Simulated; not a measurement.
# CuGe3: one candidate structure, part 2 of 3

Aim: relax CuGe3 from this start, Cu3Au (L1_2) type (Pm-3m, No. 221), and see where it ends.

DFT PBE, scalar-relativistic, plane waves, PAW. Earlier steps stand in the parts before.

## 4. The relaxation

input.yaml reads:

```yaml
crystal:
  lattice:
    - [4.112146646, 0.0, 0.0]
    - [0.0, 4.112146646, 0.0]
    - [0.0, 0.0, 4.112146646]
  atoms:
    - { symbol: Cu, position: [0.0, 0.0, 0.0] }
    - { symbol: Ge, position: [0.0, 0.5, 0.5] }
    - { symbol: Ge, position: [0.5, 0.0, 0.5] }
    - { symbol: Ge, position: [0.5, 0.5, 0.0] }
basis:
  ecutwfc: 420
kpoints:
  mp_grid: { grid: [12, 12, 12] }
hamiltonian:
  xc: pbe
scf:
  occupations: { method: gaussian, width: 0.1 }
output:
  forces: true
  stress: true
  eigenvalues: true
relax:
  adjacent_minimum: "off"
  f_tol: 0.01
  max_steps: 80
  cell: { stress_tol: 0.05 }
```

Launch:

```bash
$ dft run input.yaml --threads 1 --pin off --max-ram 2560MiB --backend cpu --events-out ev --progress --plain --runs-dir out
```

What it wrote:

```text
Warning: RAYON_NUM_THREADS=1 ignored (pool sized by the plan → 1); use --threads N
Engine: dft, aarch64-unknown-linux-gnu
Pseudopotentials: kind: paw
Pseudopotential: Cu, paw, valence charge 19, recommended cutoff 420 eV (normal), Cu.paw
Pseudopotential: Ge, paw, valence charge 14, recommended cutoff 420 eV (normal), Ge.paw
Functional definition: PBE
  parameter kappa = 0.804
  parameter beta = 0.06672455060314922
  exchange = pbe_x(kappa = kappa, mu = beta*pi^2/3)
  correlation = pbe_c(beta = beta)
Crystal: 4 atoms, lattice volume = 69.535 Å³
Basis set: ecut = 420 eV, 1357 PW (Γ), exchange–correlation on 60×60×60 points (8 copies of the dense FFT grid, shifted against one another)
Bands: 37, of which v1, the nominal top of the filled ones, is band 31 counted from 1 (30 counted from 0)
Symmetry: 48 space group operations
Space group: Pm-3m (ITA 221), of the structure as read, at distance tolerance 4.1e-5 Å
k-points: 84 of 1728
Non-local potential: Cu, projectors of the file, l = 0: 3, l = 1: 2, l = 2: 3, l = 3: 1
Non-local potential: Ge, projectors of the file, l = 0: 2, l = 1: 2, l = 2: 3, l = 3: 1
PAW form: soft (Blöchl's): semilocal exchange-correlation on the pseudo side does not see the compensation charge
PAW one-centre angular grid: Cu, 590 points (default); XC on 64 Gauss nodes
PAW one-centre angular grid: Ge, 590 points (default); XC on 64 Gauss nodes
Initial density: superposition of atomic densities (neutral atoms: chi_scale 0, normalization atom), corrected by the library's trained network
Initial wavefunctions: pseudopotential atomic-orbital guess
Functional: x = pbe(κ = 0.804, μ = 0.2195149727645171), c = pbe(β = 0.06672455060314922)
SCF iter   1: F=—  HF=-19508.862986 eV  |F-HF|=—  |Δ(HF+E_count)|=         —  Δρ=2.57e-3  dr2=2.64e-3  ethr=1.77e-3  ⟨swp⟩=5.2  Hψ=10265  notcnv=0
preconditioner: auto → Kerker (q_TF=auto, 2.669 Å⁻¹)  [metal: Δε(μ)=0.056 eV  Ē_g=19.385 eV  σ=0.100 eV  W_gap=0.29  n_scr=26 (ndim 8)  ℏωp=32.4 eV  f_vac=0.000  D(μ)=2.10/eV (n_scr^D=18)]
SCF iter   2: F=—  HF=-19508.863132 eV  |F-HF|=—  |Δ(HF+E_count)|=   1.46e-4  Δρ=6.88e-4  dr2=2.60e-4  ethr=4.33e-6  ⟨swp⟩=2.0  Hψ=4713  notcnv=0  defer=6
SCF iter   3: F=—  HF=-19508.863151 eV  |F-HF|=—  |Δ(HF+E_count)|=   1.90e-5  Δρ=5.31e-4  dr2=1.57e-4  ethr=4.26e-7  ⟨swp⟩=2.0  Hψ=3397  notcnv=0  defer=6
SCF iter   4: F=—  HF=-19508.863150 eV  |F-HF|=—  |Δ(HF+E_count)|=   1.26e-6  Δρ=1.35e-4  dr2=1.35e-5  ethr=2.58e-7  ⟨swp⟩=2.0  Hψ=3440  notcnv=0  defer=6
SCF iter   5: F=—  HF=-19508.863178 eV  |F-HF|=—  |Δ(HF+E_count)|=   2.79e-5  Δρ=5.88e-5  dr2=2.09e-6  ethr=2.21e-8  ⟨swp⟩=2.0  Hψ=5148  notcnv=0  defer=6
SCF iter   6: F=—  HF=-19508.863177 eV  |F-HF|=—  |Δ(HF+E_count)|=   9.56e-7  Δρ=1.86e-5  dr2=3.51e-7  ethr=3.42e-9  ⟨swp⟩=2.0  Hψ=5052  notcnv=0  defer=6
SCF iter   7: F=-19508.863177 eV  HF=-19508.863177 eV  |F-HF|=1.79e-8  |Δ(HF+E_count)|=   4.84e-8  Δρ=7.40e-6  dr2=1.94e-8  ethr=1.64e-10  ⟨swp⟩=6.9  Hψ=12044  notcnv=0
SCF 1 converged in 7 iterations: F = -19508.863177 eV  dr2 = 1.94e-8
relax step   1: F+E_penalty+E_count = -19508.86317668 eV  Δ(F+E_penalty+E_count) = +0.000e0 eV  max|allowed force component| = 2.666e-29 eV/Å  Δτ_max = 0.0000 Å  P = +0.399 GPa  Ω = 69.535 Å³  (7 SCF iters, dr2 threshold 1.00e-7 eV, accepted)
Crystal: 4 atoms, lattice volume = 70.111 Å³
Initial density: handed on by an earlier stage of this run
Initial wavefunctions: those handed on with the density
iter 1 solved again at ethr=2.51e-6 eV; its pass at ethr=3.10e-3 eV (dr2=1.53e-3 eV) is discarded
SCF iter   1: F=—  HF=-19508.863487 eV  |F-HF|=—  |Δ(HF+E_count)|=         —  Δρ=1.55e-3  dr2=1.39e-3  ethr=2.51e-6  ⟨swp⟩=2.2  Hψ=12481  notcnv=0
preconditioner: auto → Kerker (q_TF=auto, 2.666 Å⁻¹)  [metal: Δε(μ)=0.055 eV  Ē_g=19.344 eV  σ=0.100 eV  W_gap=0.29  n_scr=26 (ndim 8)  ℏωp=32.3 eV  f_vac=0.000  D(μ)=2.14/eV (n_scr^D=18)]
SCF iter   2: F=—  HF=-19508.863323 eV  |F-HF|=—  |Δ(HF+E_count)|=   1.64e-4  Δρ=2.90e-4  dr2=1.10e-4  ethr=2.28e-6  ⟨swp⟩=2.0  Hψ=3564  notcnv=0
SCF iter   3: F=—  HF=-19508.863331 eV  |F-HF|=—  |Δ(HF+E_count)|=   7.50e-6  Δρ=2.44e-4  dr2=6.62e-5  ethr=1.81e-7  ⟨swp⟩=2.0  Hψ=3587  notcnv=0
SCF iter   4: F=—  HF=-19508.863320 eV  |F-HF|=—  |Δ(HF+E_count)|=   1.04e-5  Δρ=5.89e-5  dr2=2.98e-6  ethr=1.09e-7  ⟨swp⟩=2.0  Hψ=3563  notcnv=0
iter 5 did not close the SCF: its close was put off for the readings that it lacked (scf_convergence_deferred on its scf_iter line)
SCF iter   5: F=-19508.863321 eV  HF=-19508.863321 eV  |F-HF|=4.41e-8  |Δ(HF+E_count)|=   7.68e-7  Δρ=1.42e-5  dr2=2.15e-7  ethr=4.88e-9  ⟨swp⟩=2.0  Hψ=5673  notcnv=0
SCF iter   6: F=-19508.863321 eV  HF=-19508.863321 eV  |F-HF|=5.72e-9  |Δ(HF+E_count)|=   3.45e-8  Δρ=2.45e-6  dr2=7.01e-9  ethr=3.53e-10  ⟨swp⟩=2.8  Hψ=10025  notcnv=0
the search or the solves at the SCF's close seem to have found levels that the self-consistency loop had missed (the run counts 1). By its estimate they hold under 1e-12 electrons; where the run keeps them, the occupations were computed again with them
SCF 2 converged in 6 iterations: F = -19508.863321 eV  dr2 = 7.01e-9
relax step   2: F+E_penalty+E_count = -19508.86332102 eV  Δ(F+E_penalty+E_count) = -1.443e-4 eV  max|allowed force component| = 1.049e-29 eV/Å  Δτ_max = 0.0000 Å  P = -0.212 GPa  Ω = 70.111 Å³  energy of the carried Pulay correction = -1.821e-4 eV  (6 SCF iters, dr2 threshold 3.97e-7 eV, accepted)
Crystal: 4 atoms, lattice volume = 69.910 Å³
iter 1 solved again at ethr=2.95e-7 eV; its pass at ethr=3.10e-3 eV (dr2=1.80e-4 eV) is discarded
SCF iter   1: F=—  HF=-19508.863507 eV  |F-HF|=—  |Δ(HF+E_count)|=         —  Δρ=5.39e-4  dr2=1.68e-4  ethr=2.95e-7  ⟨swp⟩=1.9  Hψ=12079  notcnv=0
preconditioner: auto → Kerker (q_TF=auto, 2.667 Å⁻¹)  [metal: Δε(μ)=0.062 eV  Ē_g=19.349 eV  σ=0.100 eV  W_gap=0.32  n_scr=26 (ndim 8)  ℏωp=32.3 eV  f_vac=0.000  D(μ)=2.13/eV (n_scr^D=18)]
SCF iter   2: F=—  HF=-19508.863491 eV  |F-HF|=—  |Δ(HF+E_count)|=   1.53e-5  Δρ=1.02e-4  dr2=1.33e-5  ethr=2.76e-7  ⟨swp⟩=2.0  Hψ=3562  notcnv=0
SCF iter   3: F=—  HF=-19508.863520 eV  |F-HF|=—  |Δ(HF+E_count)|=   2.91e-5  Δρ=8.34e-5  dr2=7.74e-6  ethr=2.18e-8  ⟨swp⟩=2.0  Hψ=3570  notcnv=0
SCF iter   4: F=—  HF=-19508.863519 eV  |F-HF|=—  |Δ(HF+E_count)|=   1.20e-6  Δρ=1.98e-5  dr2=3.51e-7  ethr=1.27e-8  ⟨swp⟩=2.0  Hψ=3568  notcnv=0
iter 5 did not close the SCF: its close was put off for the readings that it lacked (scf_convergence_deferred on its scf_iter line)
SCF iter   5: F=-19508.863519 eV  HF=-19508.863519 eV  |F-HF|=4.81e-9  |Δ(HF+E_count)|=   8.53e-8  Δρ=4.25e-6  dr2=2.07e-8  ethr=5.75e-10  ⟨swp⟩=2.0  Hψ=5676  notcnv=0
SCF iter   6: F=-19508.863519 eV  HF=-19508.863519 eV  |F-HF|=4.15e-9  |Δ(HF+E_count)|=   4.49e-9  Δρ=1.43e-6  dr2=1.68e-9  ethr=3.40e-11  ⟨swp⟩=2.0  Hψ=10144  notcnv=0
SCF 3 converged in 6 iterations: F = -19508.863519 eV  dr2 = 1.68e-9
relax step   3: F+E_penalty+E_count = -19508.86351927 eV  Δ(F+E_penalty+E_count) = -1.982e-4 eV  max|allowed force component| = 3.688e-29 eV/Å  Δτ_max = 0.0000 Å  P = -0.002 GPa  Ω = 69.910 Å³  energy of the carried Pulay correction = -1.187e-4 eV  (6 SCF iters, dr2 threshold 1.12e-7 eV, accepted)
Initial wavefunctions: pseudopotential atomic-orbital guess (no wavefunctions were taken with the density)
iter 1 solved again at ethr=7.07e-9 eV; its pass at ethr=3.10e-3 eV (dr2=4.31e-6 eV) is discarded
SCF iter   1: F=—  HF=-19508.863471 eV  |F-HF|=—  |Δ(HF+E_count)|=         —  Δρ=2.05e-4  dr2=6.15e-7  ethr=7.07e-9  ⟨swp⟩=3.1  Hψ=19176  notcnv=0
preconditioner: auto → Kerker (q_TF=auto, 2.667 Å⁻¹)  [metal: Δε(μ)=0.062 eV  Ē_g=19.351 eV  σ=0.100 eV  W_gap=0.31  n_scr=26 (ndim 8)  ℏωp=32.3 eV  f_vac=0.000  D(μ)=2.13/eV (n_scr^D=18)]
SCF iter   2: F=—  HF=-19508.863603 eV  |F-HF|=—  |Δ(HF+E_count)|=   1.32e-4  Δρ=1.04e-4  dr2=1.63e-7  ethr=1.01e-9  ⟨swp⟩=1.0  Hψ=3108  notcnv=0
SCF iter   3: F=—  HF=-19508.863635 eV  |F-HF|=—  |Δ(HF+E_count)|=   3.20e-5  Δρ=3.19e-6  dr2=3.40e-9  ethr=2.68e-10  ⟨swp⟩=1.0  Hψ=3110  notcnv=0
SCF iter   4: F=—  HF=-19508.863635 eV  |F-HF|=—  |Δ(HF+E_count)|=   1.39e-9  Δρ=4.56e-7  dr2=1.11e-10  ethr=5.58e-12  ⟨swp⟩=2.0  Hψ=5633  notcnv=0
SCF iter   5: F=—  HF=-19508.863635 eV  |F-HF|=—  |Δ(HF+E_count)|=  3.27e-11  Δρ=3.23e-7  dr2=6.45e-11  ethr=1.00e-12  ⟨swp⟩=2.0  Hψ=3448  notcnv=0
SCF iter   6: F=-19508.863635 eV  HF=-19508.863635 eV  |F-HF|=1.09e-11  |Δ(HF+E_count)|=  3.64e-12  Δρ=1.20e-7  dr2=8.98e-12  ethr=1.00e-12  ⟨swp⟩=4.0  Hψ=9085  notcnv=0
SCF 4 converged in 6 iterations: F = -19508.863635 eV  dr2 = 8.98e-12
relax step   4: F+E_penalty+E_count = -19508.86363457 eV  Δ(F+E_penalty+E_count) = -1.153e-4 eV  max|allowed force component| = 5.101e-29 eV/Å  Δτ_max = 0.0000 Å  P = -0.002 GPa  Ω = 69.910 Å³  stress off target by 2.44e-3 GPa  SCF on the basis re-selected at this cell (its energy is not comparable with the rows above)  (6 SCF iters)
basis re-selected at this cell: Δ(F+E_penalty+E_count) = -1.153e-4 eV, ΔP = -0.000 GPa vs the last step (what re-selecting the basis moved, of the pressure what is left beyond the Pulay correction that the steps carried, after the strain that the cell walked since its last selection, with what the two solves' SCF thresholds leave and, on support functions, any second-order correction that the steps lacked; it is no measure of the basis error at this ecutwfc). This SCF's stress stands 2.44e-3 GPa from its target on what of the cell is left free (relax.cell.stress_tol is 5.00e-2 GPa) and its largest allowed force component is 5.10e-29 eV/Å (relax.f_tol is 1.00e-2 eV/Å): within both
SCF converged after 6 iterations
Free energy (F): -19508.863635 eV
Harris-Foulkes:  -19508.863635 eV  (|F-HF|=1.09e-11)
Internal energy: -19508.853003 eV  (E = F + TS)
E sigma→0 (E₀):  -19508.858319 eV
Entropy (-TS):   -0.010631 eV (-2.658 meV/atom)
Fermi energy:    11.935932 eV
--- Per-component energies (eV) ---
  E_band       = -760.492704
  E_kinetic    = 630.014827
  E_local      = -11096.443598  (includes V_loc(G=0)·N_el)
  E_nonlocal   = 1641.682634
  E_hartree    = 4876.409333
  E_xc         = -315.084724
  E_vxc        = -307.378377  (∫ρ·V_xc dr)
  E_paw        = -7717.340286  (= ΣΔE_a)
  E_vpaw       = -1381.188119  (= ΣTr[D̂ρ^β])
  E_aug_tail   = 0.001016  (compensation charges beyond the density's cutoff)
  E_ewald      = -7528.092205
  E_smearing   = -0.010631  (= −TS)
  E_closure    = 0.000000  (closes the sum)
  Σ components = -19508.863635   (vs F -19508.863635, Δ=0.00e0)
--- Forces (eV/Å), atoms counted from 1 ---
  atom   1  Cu     0.00000000    -0.00000000     0.00000000
  atom   2  Ge     0.00000000     0.00000000     0.00000000
  atom   3  Ge    -0.00000000    -0.00000000     0.00000000
  atom   4  Ge     0.00000000    -0.00000000     0.00000000
  max |Σ_I F_I| component: 5.18e-29 eV/Å
--- Stress (GPa, compression-positive) ---
       -0.002439      -0.000000      -0.000000
       -0.000000      -0.002439      -0.000000
       -0.000000      -0.000000      -0.002439
  P = ⅓ Tr σ = -0.0024 GPa (-0.024 kbar)
--- Band table (eV; the first three rows and the last of 84) ---
  k-point 0: bands = ["-100.7072", "-58.0948", "-58.0948", "-58.0948", "-12.9345", "-12.9345", "-12.9345", "-12.9238", "-12.8703", "-12.8703", "-12.8230", "-12.8230", "-12.8230", "-12.8052", "-12.8052", "-12.7668", "-12.7550", "-12.7550", "-12.7550", "-0.9649", "6.2923", "6.2923", "8.2041", "8.2041", "8.2041", "9.0746", "9.0746", "9.0746", "9.6040", "9.6040", "11.6617", "15.0251", "15.0251", "15.0251", "17.0272", "17.0272", "17.0272"]
  k-point 1: bands = ["-100.7072", "-58.0948", "-58.0948", "-58.0948", "-12.9341", "-12.9317", "-12.9317", "-12.9219", "-12.8700", "-12.8686", "-12.8234", "-12.8231", "-12.8231", "-12.8067", "-12.8051", "-12.7682", "-12.7581", "-12.7581", "-12.7550", "-0.9066", "5.8227", "6.3342", "8.2179", "8.2179", "8.4280", "9.0756", "9.1174", "9.1174", "9.5598", "9.7424", "11.9395", "14.8113", "14.8836", "14.8836", "16.5816", "16.7878", "16.7878"]
  k-point 2: bands = ["-100.7072", "-58.0948", "-58.0948", "-58.0948", "-12.9329", "-12.9234", "-12.9234", "-12.9163", "-12.8692", "-12.8638", "-12.8245", "-12.8234", "-12.8234", "-12.8112", "-12.8050", "-12.7723", "-12.7672", "-12.7672", "-12.7550", "-0.7327", "4.9048", "6.4574", "8.2485", "8.2485", "8.7129", "9.0784", "9.2577", "9.2577", "9.4264", "10.0421", "12.7800", "14.3335", "14.3716", "14.3716", "15.6609", "16.5772", "16.5772"]
  k-point 83: bands = ["-100.7073", "-58.0948", "-58.0948", "-58.0948", "-12.8932", "-12.8932", "-12.8932", "-12.8814", "-12.8814", "-12.8814", "-12.8794", "-12.8171", "-12.8171", "-12.8171", "-12.8081", "-12.8081", "-12.7663", "-12.7663", "-12.7663", "3.8681", "3.8681", "3.8681", "5.9445", "7.2218", "7.2218", "7.2218", "9.2139", "9.2139", "9.5187", "9.5187", "9.5187", "10.1766", "19.4281", "19.4281", "19.6954", "19.6954", "19.6954"]
--- Relaxed structure (3 steps of the walk, 3 accepted, 1 SCFs on fresh bases) ---
  F+E_penalty+E_count = -19508.86363457 eV   max|allowed force component| = 5.101e-29 eV/Å   (the final SCF, on the basis selected at the relaxed cell)
  cell:  # Å, volume = 69.9100 Å³
    - [4.119519206841521, -3.209883240645393e-34, 6.419766481290786e-35]
    - [-3.209883240645393e-34, 4.119519206841521, -1.765435782354966e-34]
    - [6.419766481290786e-35, -1.765435782354966e-34, 4.119519206841521]
  atoms:
    - { symbol: Cu, position: [2.4393305955134275e-36, -3.801925420384622e-37, -1.3721234599980103e-37] }
    - { symbol: Ge, position: [-1.4635983573558071e-36, 0.49999999999999994, 0.49999999999999994] }
    - { symbol: Ge, position: [0.49999999999999994, 1.0767357706419603e-37, 0.49999999999999994] }
    - { symbol: Ge, position: [0.49999999999999994, 0.49999999999999994, -1.372123459998004e-37] }
```

Run time: 46 s. Hardware: 1 thread of Arm Neoverse V1, shared host; peak memory 0.46 GiB.

Step by step:

```csv
step,energy from step 1 (eV/cell),largest force component (eV/Å),pressure (GPa),volume (Å³)
1,0.0000,0.0000,0.40,69.54
2,-0.0001,0.0000,-0.21,70.11
3,-0.0003,0.0000,0.00,69.91
4,-0.0005,0.0000,0.00,69.91
```

Step 1 is the start. Step 4 repeats the geometry before it on a plane-wave basis chosen anew for that cell, so its energy need not be comparable with the rows above.

|  | before | after | change |
| --- | --- | --- | --- |
| a (Å) | 4.112 | 4.120 | +0.2 % |
| b (Å) | 4.112 | 4.120 | +0.2 % |
| c (Å) | 4.112 | 4.120 | +0.2 % |
| volume (Å³/atom) | 17.38 | 17.48 | +0.5 % |
| shortest distance (Å) | 2.908 | 2.913 | +0.2 % |
| space group (0.01 Å) | Pm-3m | Pm-3m | same |

The run keeps the 48 symmetry operations of the start, so it could not have lowered the symmetry.

## 5. Stability test: the unmoved cell on a coarse mesh

input.yaml reads:

```yaml
crystal:
  lattice:
    - [-4.1195192068, 0.0, 0.0]
    - [0.0, 0.0, -4.1195192068]
    - [0.0, -8.2390384137, 0.0]
  atoms:
    - { symbol: Cu, position: [1.0, 1.0, 0.5] }
    - { symbol: Cu, position: [1.0, 0.0, 1.0] }
    - { symbol: Ge, position: [1.0, 0.5, 0.75] }
    - { symbol: Ge, position: [0.0, 0.5, 0.25] }
    - { symbol: Ge, position: [0.5, 0.5, 1.0] }
    - { symbol: Ge, position: [0.5, 0.5, 0.5] }
    - { symbol: Ge, position: [0.5, 0.0, 0.75] }
    - { symbol: Ge, position: [0.5, 1.0, 0.25] }
basis:
  ecutwfc: 420
kpoints:
  mp_grid: { grid: [6, 6, 4] }
hamiltonian:
  xc: pbe
scf:
  occupations: { method: gaussian, width: 0.1 }
output:
  forces: true
  stress: true
  eigenvalues: true
```

Launch:

```bash
$ dft run input.yaml --threads 1 --pin off --max-ram 2560MiB --backend cpu --events-out ev --progress --plain --runs-dir out
```

What it wrote, cut to the lines that bear on the results:

```text
Warning: RAYON_NUM_THREADS=1 ignored (pool sized by the plan → 1); use --threads N
[...]
Pseudopotentials: kind: paw
Pseudopotential: Cu, paw, valence charge 19, recommended cutoff 420 eV (normal), Cu.paw
Pseudopotential: Ge, paw, valence charge 14, recommended cutoff 420 eV (normal), Ge.paw
Functional definition: PBE
[...]
Crystal: 8 atoms, lattice volume = 139.820 Å³
[...]
  atom   5  Ge    -0.00000000    -0.00000000    -0.00000000
  atom   6  Ge     0.00000000    -0.00000000    -0.00000000
  atom   7  Ge     0.00000000     0.00000000     0.00000000
  atom   8  Ge     0.00000000     0.00000000     0.00000000
[...]
--- Stress (GPa, compression-positive) ---
       -0.490883       0.000000       0.000000
        0.000000      -0.139980       0.000000
        0.000000       0.000000      -0.490883
  P = ⅓ Tr σ = -0.3739 GPa (-3.739 kbar)
--- Band table (eV; the first three rows and the last of 30) ---
[...]
```

Run time: 17 s. Hardware: 1 thread of Arm Neoverse V1, shared host; peak memory 0.53 GiB.

The cell is 2 times the relaxed one, so that distortions of longer period can show.

(Part 2 of 3 ends here.)
